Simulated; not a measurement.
# Be3H2: one candidate structure, part 3 of 3

Aim: relax Be3H2 from this start, Zr3Ga2 type (P4/mbm, No. 127), and see where it ends.

DFT PBE, scalar-relativistic, plane waves, PAW. The steps go on from the part before.

### Step 4. Relaxing cell and atoms (candidate A)

input.yaml reads:

```yaml
crystal:
  lattice:
    - [4.3354398379, 0.0, 0.0]
    - [0.0, 4.3354398379, 0.0]
    - [0.0, 0.0, 3.4003525613]
  atoms:
    - { symbol: Be, position: [0.0, 0.0, 0.0] }
    - { symbol: Be, position: [0.5, 0.5, 0.0] }
    - { symbol: Be, position: [0.3209846529, 0.8209846529, 0.5] }
    - { symbol: Be, position: [0.1790153471, 0.3209846529, 0.5] }
    - { symbol: Be, position: [0.6790153471, 0.1790153471, 0.5] }
    - { symbol: Be, position: [0.8209846529, 0.6790153471, 0.5] }
    - { symbol: H, position: [0.3278007108, 0.8278007108, 0.0] }
    - { symbol: H, position: [0.1721992892, 0.3278007108, 0.0] }
    - { symbol: H, position: [0.6721992892, 0.1721992892, 0.0] }
    - { symbol: H, position: [0.8278007108, 0.6721992892, 0.0] }
basis:
  ecutwfc: 420
kpoints:
  mp_grid: { grid: [10, 10, 12] }
hamiltonian:
  xc: pbe
scf:
  occupations: { method: gaussian, width: 0.1 }
output:
  forces: true
  stress: true
  eigenvalues: true
relax:
  adjacent_minimum: "off"
  f_tol: 0.01
  max_steps: 80
  cell: { stress_tol: 0.05 }
```

Started as:

```
$ dft run input.yaml --threads 1 --pin off --max-ram 2560MiB --backend cpu --events-out ev --progress --plain --runs-dir out
```

Log:

```text
Warning: RAYON_NUM_THREADS=1 ignored (pool sized by the plan → 1); use --threads N
Engine: dft, x86_64-unknown-linux-gnu
Pseudopotentials: kind: paw
Pseudopotential: Be, paw, valence charge 2, recommended cutoff 420 eV (normal), Be.paw
Pseudopotential: H, paw, valence charge 1, recommended cutoff 420 eV (normal), H.paw
Functional definition: PBE
  parameter kappa = 0.804
  parameter beta = 0.06672455060314922
  exchange = pbe_x(kappa = kappa, mu = beta*pi^2/3)
  correlation = pbe_c(beta = beta)
Crystal: 10 atoms, lattice volume = 63.913 Å³
Basis set: ecut = 420 eV, 1275 PW (Γ), exchange–correlation on 60×60×48 points (8 copies of the dense FFT grid, shifted against one another)
Bands: 18, of which v1, the nominal top of the filled ones, is band 8 counted from 1 (7 counted from 0)
Symmetry: 16 space group operations
Space group: P4/mbm (ITA 127), of the structure as read, at distance tolerance 4.0e-5 Å
k-points: 147 of 1200
Non-local potential: Be, projectors of the file, l = 0: 2, l = 1: 2, l = 2: 1
Non-local potential: H, projectors of the file, l = 0: 2, l = 1: 1
PAW form: soft (Blöchl's): semilocal exchange-correlation on the pseudo side does not see the compensation charge
PAW one-centre angular grid: Be, 110 points (default); XC on 64 Gauss nodes
PAW one-centre angular grid: H, 110 points (default); XC on 64 Gauss nodes
Initial density: superposition of atomic densities (neutral atoms: chi_scale 0, normalization atom), corrected by the library's trained network
Initial wavefunctions: pseudopotential atomic-orbital guess
Functional: x = pbe(κ = 0.804, μ = 0.2195149727645171), c = pbe(β = 0.06672455060314922)
SCF iter   1: F=—  HF=-617.230012 eV  |F-HF|=—  |Δ(HF+E_count)|=         —  Δρ=3.37e-3  dr2=1.25e-2  ethr=1.77e-3  ⟨swp⟩=5.1  Hψ=15191  notcnv=0  defer=22
preconditioner: auto → Kerker (q_TF=auto, 2.166 Å⁻¹)  [metal: Δε(μ)=0.017 eV  Ē_g=10.912 eV  σ=0.100 eV  W_gap=0.10  n_scr=10 (ndim 8)  ℏωp=18.6 eV  f_vac=0.000  D(μ)=0.97/eV (n_scr^D=4)]
SCF iter   2: F=—  HF=-617.227660 eV  |F-HF|=—  |Δ(HF+E_count)|=   2.35e-3  Δρ=1.99e-3  dr2=4.29e-3  ethr=7.81e-5  ⟨swp⟩=1.0  Hψ=3822  notcnv=0  defer=28
SCF iter   3: F=—  HF=-617.226576 eV  |F-HF|=—  |Δ(HF+E_count)|=   1.08e-3  Δρ=1.84e-4  dr2=2.25e-5  ethr=2.68e-5  ⟨swp⟩=2.6  Hψ=3295  notcnv=0  defer=28
SCF iter   4: F=—  HF=-617.226472 eV  |F-HF|=—  |Δ(HF+E_count)|=   1.04e-4  Δρ=3.92e-5  dr2=1.13e-6  ethr=1.41e-7  ⟨swp⟩=2.3  Hψ=3313  notcnv=0  defer=28
iter 5 did not close the SCF: its close was put off for the readings that it lacked (scf_convergence_deferred on its scf_iter line)
SCF iter   5: F=-617.226472 eV  HF=-617.226472 eV  |F-HF|=1.23e-8  |Δ(HF+E_count)|=   1.48e-8  Δρ=7.54e-6  dr2=5.49e-8  ethr=7.06e-9  ⟨swp⟩=2.1  Hψ=3154  notcnv=0  defer=28
SCF iter   6: F=-617.226472 eV  HF=-617.226472 eV  |F-HF|=1.09e-10  |Δ(HF+E_count)|=   2.71e-9  Δρ=1.21e-6  dr2=9.11e-10  ethr=3.43e-10  ⟨swp⟩=5.8  Hψ=12019  notcnv=0
SCF 1 converged in 6 iterations: F = -617.226472 eV  dr2 = 9.11e-10
relax step   1: F+E_penalty+E_count = -617.22647206 eV  Δ(F+E_penalty+E_count) = +0.000e0 eV  max|allowed force component| = 1.416e-2 eV/Å  Δτ_max = 0.0000 Å  P = +0.018 GPa  Ω = 63.913 Å³  (6 SCF iters, dr2 threshold 1.00e-7 eV, accepted)
Crystal: 10 atoms, lattice volume = 63.973 Å³
Initial density: handed on by an earlier stage of this run
Initial wavefunctions: those handed on with the density
iter 1 solved again at ethr=7.39e-7 eV; its pass at ethr=3.10e-3 eV (dr2=1.18e-4 eV) is discarded
SCF iter   1: F=—  HF=-617.229759 eV  |F-HF|=—  |Δ(HF+E_count)|=         —  Δρ=5.50e-4  dr2=1.17e-4  ethr=7.39e-7  ⟨swp⟩=2.2  Hψ=14869  notcnv=0
preconditioner: auto → Kerker (q_TF=auto, 2.166 Å⁻¹)  [metal: Δε(μ)=0.032 eV  Ē_g=10.910 eV  σ=0.100 eV  W_gap=0.18  n_scr=10 (ndim 8)  ℏωp=18.6 eV  f_vac=0.000  D(μ)=0.91/eV (n_scr^D=4)]
SCF iter   2: F=—  HF=-617.229639 eV  |F-HF|=—  |Δ(HF+E_count)|=   1.20e-4  Δρ=3.24e-4  dr2=4.23e-5  ethr=7.28e-7  ⟨swp⟩=1.0  Hψ=2646  notcnv=0
SCF iter   3: F=-617.229637 eV  HF=-617.229637 eV  |F-HF|=2.07e-8  |Δ(HF+E_count)|=   1.56e-6  Δρ=1.92e-5  dr2=1.16e-7  ethr=6.25e-9  ⟨swp⟩=3.7  Hψ=10004  notcnv=0
the search or the solves at the SCF's close seem to have found levels that the self-consistency loop had missed (the run counts 1). By its estimate they hold under 1e-12 electrons; where the run keeps them, the occupations were computed again with them
SCF 2 converged in 3 iterations: F = -617.229637 eV  dr2 = 1.16e-7
relax step   2: F+E_penalty+E_count = -617.22963745 eV  Δ(F+E_penalty+E_count) = -3.165e-3 eV  max|allowed force component| = 6.217e-3 eV/Å  Δτ_max = 0.0052 Å  P = -0.054 GPa  Ω = 63.973 Å³  energy of the carried Pulay correction = -6.236e-5 eV  (3 SCF iters, dr2 threshold 1.00e-6 eV, accepted)
Crystal: 10 atoms, lattice volume = 63.894 Å³
Basis set: ecut = 420 eV, 1283 PW (Γ), exchange–correlation on 60×60×48 points (8 copies of the dense FFT grid, shifted against one another)
iter 1 solved again at ethr=1.67e-6 eV; its pass at ethr=3.10e-3 eV (dr2=2.67e-4 eV) is discarded
SCF iter   1: F=—  HF=-617.231350 eV  |F-HF|=—  |Δ(HF+E_count)|=         —  Δρ=7.98e-4  dr2=2.71e-4  ethr=1.67e-6  ⟨swp⟩=2.3  Hψ=15131  notcnv=0
preconditioner: auto → Kerker (q_TF=auto, 2.166 Å⁻¹)  [metal: Δε(μ)=0.033 eV  Ē_g=10.924 eV  σ=0.100 eV  W_gap=0.18  n_scr=10 (ndim 8)  ℏωp=18.6 eV  f_vac=0.000  D(μ)=0.89/eV (n_scr^D=4)]
SCF iter   2: F=—  HF=-617.231189 eV  |F-HF|=—  |Δ(HF+E_count)|=   1.60e-4  Δρ=4.82e-4  dr2=1.02e-4  ethr=1.67e-6  ⟨swp⟩=1.0  Hψ=2646  notcnv=0
SCF iter   3: F=-617.231179 eV  HF=-617.231179 eV  |F-HF|=5.46e-8  |Δ(HF+E_count)|=   1.04e-5  Δρ=2.28e-5  dr2=1.34e-7  ethr=6.25e-9  ⟨swp⟩=3.8  Hψ=10163  notcnv=0
SCF 3 converged in 3 iterations: F = -617.231179 eV  dr2 = 1.34e-7
relax step   3: F+E_penalty+E_count = -617.23117904 eV  Δ(F+E_penalty+E_count) = -1.542e-3 eV  max|allowed force component| = 3.680e-3 eV/Å  Δτ_max = 0.0034 Å  P = +0.021 GPa  Ω = 63.894 Å³  energy of the carried Pulay correction = +1.960e-5 eV  (3 SCF iters, dr2 threshold 1.00e-6 eV, accepted)
Crystal: 10 atoms, lattice volume = 63.912 Å³
iter 1 solved again at ethr=1.14e-8 eV; its pass at ethr=3.10e-3 eV (dr2=1.82e-6 eV) is discarded
SCF iter   1: F=—  HF=-617.231340 eV  |F-HF|=—  |Δ(HF+E_count)|=         —  Δρ=7.69e-5  dr2=1.92e-6  ethr=1.14e-8  ⟨swp⟩=2.0  Hψ=13850  notcnv=0
preconditioner: auto → Kerker (q_TF=auto, 2.166 Å⁻¹)  [metal: Δε(μ)=0.045 eV  Ē_g=10.921 eV  σ=0.100 eV  W_gap=0.24  n_scr=10 (ndim 8)  ℏωp=18.6 eV  f_vac=0.000  D(μ)=0.88/eV (n_scr^D=4)]
SCF iter   2: F=—  HF=-617.231198 eV  |F-HF|=—  |Δ(HF+E_count)|=   1.41e-4  Δρ=4.62e-5  dr2=7.32e-7  ethr=1.14e-8  ⟨swp⟩=2.1  Hψ=3827  notcnv=0
SCF iter   3: F=-617.231198 eV  HF=-617.231198 eV  |F-HF|=3.69e-10  |Δ(HF+E_count)|=   3.44e-8  Δρ=2.91e-6  dr2=2.26e-9  ethr=3.67e-10  ⟨swp⟩=3.3  Hψ=8918  notcnv=0
SCF 4 converged in 3 iterations: F = -617.231198 eV  dr2 = 2.26e-9
relax step   4: F+E_penalty+E_count = -617.23119835 eV  Δ(F+E_penalty+E_count) = -1.931e-5 eV  max|allowed force component| = 9.193e-5 eV/Å  Δτ_max = 0.0006 Å  P = -0.011 GPa  Ω = 63.912 Å³  energy of the carried Pulay correction = +8.381e-7 eV  (3 SCF iters, dr2 threshold 5.87e-8 eV, accepted)
Initial wavefunctions: pseudopotential atomic-orbital guess (no wavefunctions were taken with the density)
iter 1 solved again at ethr=3.05e-8 eV; its pass at ethr=3.10e-3 eV (dr2=4.88e-6 eV) is discarded
SCF iter   1: F=—  HF=-617.231401 eV  |F-HF|=—  |Δ(HF+E_count)|=         —  Δρ=9.53e-5  dr2=1.62e-7  ethr=3.05e-8  ⟨swp⟩=3.0  Hψ=21464  notcnv=0
SCF iter   2: F=—  HF=-617.231272 eV  |F-HF|=—  |Δ(HF+E_count)|=   1.29e-4  Δρ=4.84e-5  dr2=4.22e-8  ethr=1.01e-9  ⟨swp⟩=2.0  Hψ=3825  notcnv=0
SCF iter   3: F=—  HF=-617.231276 eV  |F-HF|=—  |Δ(HF+E_count)|=   4.18e-6  Δρ=1.41e-6  dr2=2.07e-10  ethr=2.64e-10  ⟨swp⟩=2.5  Hψ=3720  notcnv=0
SCF iter   4: F=-617.231276 eV  HF=-617.231276 eV  |F-HF|=1.38e-10  |Δ(HF+E_count)|=   1.72e-9  Δρ=4.37e-7  dr2=3.55e-11  ethr=1.00e-12  ⟨swp⟩=4.5  Hψ=7563  notcnv=0
SCF 5 converged in 4 iterations: F = -617.231276 eV  dr2 = 3.55e-11
relax step   5: F+E_penalty+E_count = -617.23127618 eV  Δ(F+E_penalty+E_count) = -7.783e-5 eV  max|allowed force component| = 8.578e-5 eV/Å  Δτ_max = 0.0000 Å  P = -0.010 GPa  Ω = 63.912 Å³  stress off target by 3.52e-2 GPa  SCF on the basis re-selected at this cell (its energy is not comparable with the rows above)  (4 SCF iters)
basis re-selected at this cell: Δ(F+E_penalty+E_count) = -7.783e-5 eV, ΔP = +0.001 GPa vs the last step (what re-selecting the basis moved, of the pressure what is left beyond the Pulay correction that the steps carried, after the strain that the cell walked since its last selection, with what the two solves' SCF thresholds leave and, on support functions, any second-order correction that the steps lacked; it is no measure of the basis error at this ecutwfc). This SCF's stress stands 3.52e-2 GPa from its target on what of the cell is left free (relax.cell.stress_tol is 5.00e-2 GPa) and its largest allowed force component is 8.58e-5 eV/Å (relax.f_tol is 1.00e-2 eV/Å): within both
SCF converged after 4 iterations
Free energy (F): -617.231276 eV
Harris-Foulkes:  -617.231276 eV  (|F-HF|=1.38e-10)
Internal energy: -617.226856 eV  (E = F + TS)
E sigma→0 (E₀):  -617.229066 eV
Entropy (-TS):   -0.004421 eV (-0.442 meV/atom)
Fermi energy:    6.473760 eV
--- Per-component energies (eV) ---
  E_band       = 15.962772
  E_kinetic    = 178.144656
  E_local      = -28.802359  (includes V_loc(G=0)·N_el)
  E_nonlocal   = 32.105620
  E_hartree    = 7.861930
  E_xc         = -153.787940
  E_vxc        = -170.454360  (∫ρ·V_xc dr)
  E_paw        = -359.080397  (= ΣΔE_a)
  E_vpaw       = -10.750078  (= ΣTr[D̂ρ^β])
  E_aug_tail   = -0.004575  (compensation charges beyond the density's cutoff)
  E_ewald      = -293.663790
  E_smearing   = -0.004421  (= −TS)
  E_closure    = 0.000000  (closes the sum)
  Σ components = -617.231276   (vs F -617.231276, Δ=0.00e0)
--- Forces (eV/Å), atoms counted from 1 ---
  atom   1  Be     0.00000000    -0.00000000     0.00000000
  atom   2  Be     0.00000000     0.00000000     0.00000000
  atom   3  Be    -0.00008578    -0.00008578     0.00000000
  atom   4  Be     0.00008578    -0.00008578     0.00000000
  atom   5  Be     0.00008578     0.00008578     0.00000000
  atom   6  Be    -0.00008578     0.00008578     0.00000000
  atom   7  H      0.00004485     0.00004485     0.00000000
  atom   8  H     -0.00004485     0.00004485     0.00000000
  atom   9  H     -0.00004485    -0.00004485     0.00000000
  atom  10  H      0.00004485    -0.00004485     0.00000000
  max |Σ_I F_I| component: 6.94e-18 eV/Å
--- Stress (GPa, compression-positive) ---
        0.002962       0.000000       0.000000
        0.000000       0.002962       0.000000
        0.000000       0.000000      -0.035219
  P = ⅓ Tr σ = -0.0098 GPa (-0.098 kbar)
--- Band table (eV; the first three rows and the last of 147) ---
  k-point 0: bands = ["-5.8267", "-0.6763", "-0.6763", "1.2565", "1.6834", "4.5168", "5.4506", "6.1404", "6.1404", "6.5949", "10.6588", "10.8685", "11.4739", "11.4739", "13.3473", "13.4179", "13.4179", "15.3632"]
  k-point 1: bands = ["-5.7668", "-0.6503", "-0.6503", "1.3087", "1.7310", "3.5660", "5.3863", "6.1638", "6.1638", "7.7102", "10.4323", "10.6933", "10.9462", "10.9462", "13.1992", "13.9876", "13.9876", "15.9179"]
  k-point 2: bands = ["-5.5904", "-0.5775", "-0.5775", "1.4604", "1.8688", "2.1635", "5.2032", "6.2143", "6.2143", "9.5134", "9.5993", "10.1555", "10.1555", "10.7929", "12.7905", "14.4409", "14.4409", "15.8993"]
  k-point 146: bands = ["-2.0354", "-2.0354", "-0.8406", "-0.8406", "0.8730", "0.8730", "2.5110", "2.5110", "11.7034", "11.7034", "12.7274", "12.7274", "12.8267", "12.8267", "14.5478", "14.5478", "14.7553", "14.7553"]
--- Relaxed structure (4 steps of the walk, 4 accepted, 1 SCFs on fresh bases) ---
  F+E_penalty+E_count = -617.23127618 eV   max|allowed force component| = 8.578e-5 eV/Å   (the final SCF, on the basis selected at the relaxed cell)
  cell:  # Å, volume = 63.9124 Å³
    - [4.356706573682899, 1.044191679832794e-34, 0.0]
    - [1.044191679832794e-34, 4.356706573682899, 0.0]
    - [0.0, 0.0, 3.3671943779203493]
  atoms:
    - { symbol: Be, position: [-1.3285443361425947e-21, 8.909062018838912e-21, 0.0] }
    - { symbol: Be, position: [0.5, 0.5, 0.0] }
    - { symbol: Be, position: [0.3213980930430115, 0.8213980930430115, 0.5] }
    - { symbol: Be, position: [0.1786019069569886, 0.3213980930430115, 0.5] }
    - { symbol: Be, position: [0.6786019069569887, 0.1786019069569886, 0.5] }
    - { symbol: Be, position: [0.8213980930430115, 0.6786019069569887, 0.5] }
    - { symbol: H, position: [0.327500291929056, 0.827500291929056, 0.0] }
    - { symbol: H, position: [0.17249970807094406, 0.327500291929056, 0.0] }
    - { symbol: H, position: [0.6724997080709441, 0.17249970807094406, 0.0] }
    - { symbol: H, position: [0.827500291929056, 0.6724997080709441, 0.0] }
```

Run time: 21 s. Hardware: 1 thread of Intel Xeon 6975P-C (Granite Rapids), shared host; peak memory 0.49 GiB.

The steps of the relaxation:

| step | E - E(step 1) (eV/cell) | largest force component (eV/Å) | pressure (GPa) | volume (Å³) |
| --- | --- | --- | --- | --- |
| 1 | 0.0000 | 0.0142 | 0.02 | 63.91 |
| 2 | -0.0032 | 0.0062 | -0.05 | 63.97 |
| 3 | -0.0047 | 0.0037 | 0.02 | 63.89 |
| 4 | -0.0047 | 0.0001 | -0.01 | 63.91 |
| 5 | -0.0048 | 0.0001 | -0.01 | 63.91 |

Step 1 is the start. Step 5 repeats the geometry before it on a plane-wave basis chosen anew for that cell, so its energy need not be comparable with the rows above.

|  | before | after | change |
| --- | --- | --- | --- |
| a (Å) | 4.335 | 4.357 | +0.5 % |
| b (Å) | 4.335 | 4.357 | +0.5 % |
| c (Å) | 3.400 | 3.367 | -1.0 % |
| volume (Å³/atom) | 6.39 | 6.39 | 0.0 % |
| shortest distance (Å) | 1.605 | 1.613 | +0.5 % |
| space group (0.01 Å) | P4/mbm | P4/mbm | same |

The run keeps the 16 symmetry operations of the start, so it could not have lowered the symmetry.

### Step 5. Changed: xc_grid 1, mp_grid.shift [0.5, 0.5, 0.5], accuracy medium

input.yaml reads:

```yaml
crystal:
  lattice:
    - [4.3567065737, 0.0, 0.0]
    - [0.0, 4.3567065737, 0.0]
    - [0.0, 0.0, 3.3671943779]
  atoms:
    - { symbol: Be, position: [0.0, 0.0, 0.0] }
    - { symbol: Be, position: [0.5, 0.5, 0.0] }
    - { symbol: Be, position: [0.321398093, 0.821398093, 0.5] }
    - { symbol: Be, position: [0.178601907, 0.321398093, 0.5] }
    - { symbol: Be, position: [0.678601907, 0.178601907, 0.5] }
    - { symbol: Be, position: [0.821398093, 0.678601907, 0.5] }
    - { symbol: H, position: [0.3275002919, 0.8275002919, 0.0] }
    - { symbol: H, position: [0.1724997081, 0.3275002919, 0.0] }
    - { symbol: H, position: [0.6724997081, 0.1724997081, 0.0] }
    - { symbol: H, position: [0.8275002919, 0.6724997081, 0.0] }
basis:
  ecutwfc: 420
  xc_grid: 1
kpoints:
  mp_grid: { grid: [10, 10, 12], shift: [0.5, 0.5, 0.5] }
hamiltonian:
  xc: pbe
scf:
  occupations: { method: gaussian, width: 0.1 }
output:
  forces: true
  eigenvalues: true
  stress: true
accuracy: medium
```

Started as:

```
$ dft run input.yaml --threads 1 --pin off --max-ram 2560MiB --backend cpu --events-out ev --progress --plain --runs-dir out
```

Log, shortened:

```text
Warning: RAYON_NUM_THREADS=1 ignored (pool sized by the plan → 1); use --threads N
[...]
[... 4 set-up lines as earlier in the session ...]
[...]
Crystal: 10 atoms, lattice volume = 63.912 Å³
Basis set: ecut = 420 eV, 1283 PW (Γ)
[...]
  atom   8  H      0.00596190    -0.00596190     0.00000000
[...]
--- Stress (GPa, compression-positive) ---
       -0.216615       0.000000       0.000000
        0.000000      -0.216615       0.000000
        0.000000       0.000000       0.509379
  P = ⅓ Tr σ = 0.0254 GPa (0.254 kbar)
--- Band table (eV; the first three rows and the last of 90) ---
  k-point 0: bands = ["-5.7793", "-0.8149", "-0.7642", "1.4424", "1.8402", "4.2327", "4.9926", "6.1854", "6.3804", "7.0452", "10.3038", "10.8195", "11.2161", "11.8104", "13.3689", "13.5022", "13.6409", "15.5989"]
[...]
```

Run time: 2.7 s. Hardware: 1 thread of Intel Xeon 6975P-C (Granite Rapids), shared host; peak memory 0.41 GiB.

| run | ending | energy change | pressure (GPa) | gap (eV) | force (eV/Å) | cycles | time |
| --- | --- | --- | --- | --- | --- | --- | --- |
| step 4 | converged | 0 | 0.0 | 0.00 | 0.00 | - | 21 s |
| variant | converged | -1.2 meV/atom | 0.0 | 0.00 | 0.01 | 6 | 2.7 s |

Changing the numerical grids, k-point mesh and accuracy level moves the energy by -1.2 meV/atom.

### Step 6. Ranking

What follows sums up all 3 parts.

Formation energies count from the elements, computed with the same settings in runs not shown here.

Rows marked E are candidates relaxed earlier by the same steps.

```
candidate                             start  space group at the end  atoms  volume (Å³/atom)  energy above the lowest (meV/atom)  gap on the mesh (eV)  formation energy (eV/atom)
       E1  tetradymite type (R-3m, No. 166)                    R-3m      5              8.99                                 0.0                  0.00                      +0.215
        A     Zr3Ga2 type (P4/mbm, No. 127)                  P4/mbm     10              6.39                                69.8                  0.00                      +0.285
```

In words: E1 (R-3m) is lowest, 70 meV/atom under A. Other structures, not tried here, may lie lower. The lowest formation energy here, +0.22 eV/atom, is positive, so the elements lie lower than the structures tried; another structure of the compound can lie lower.
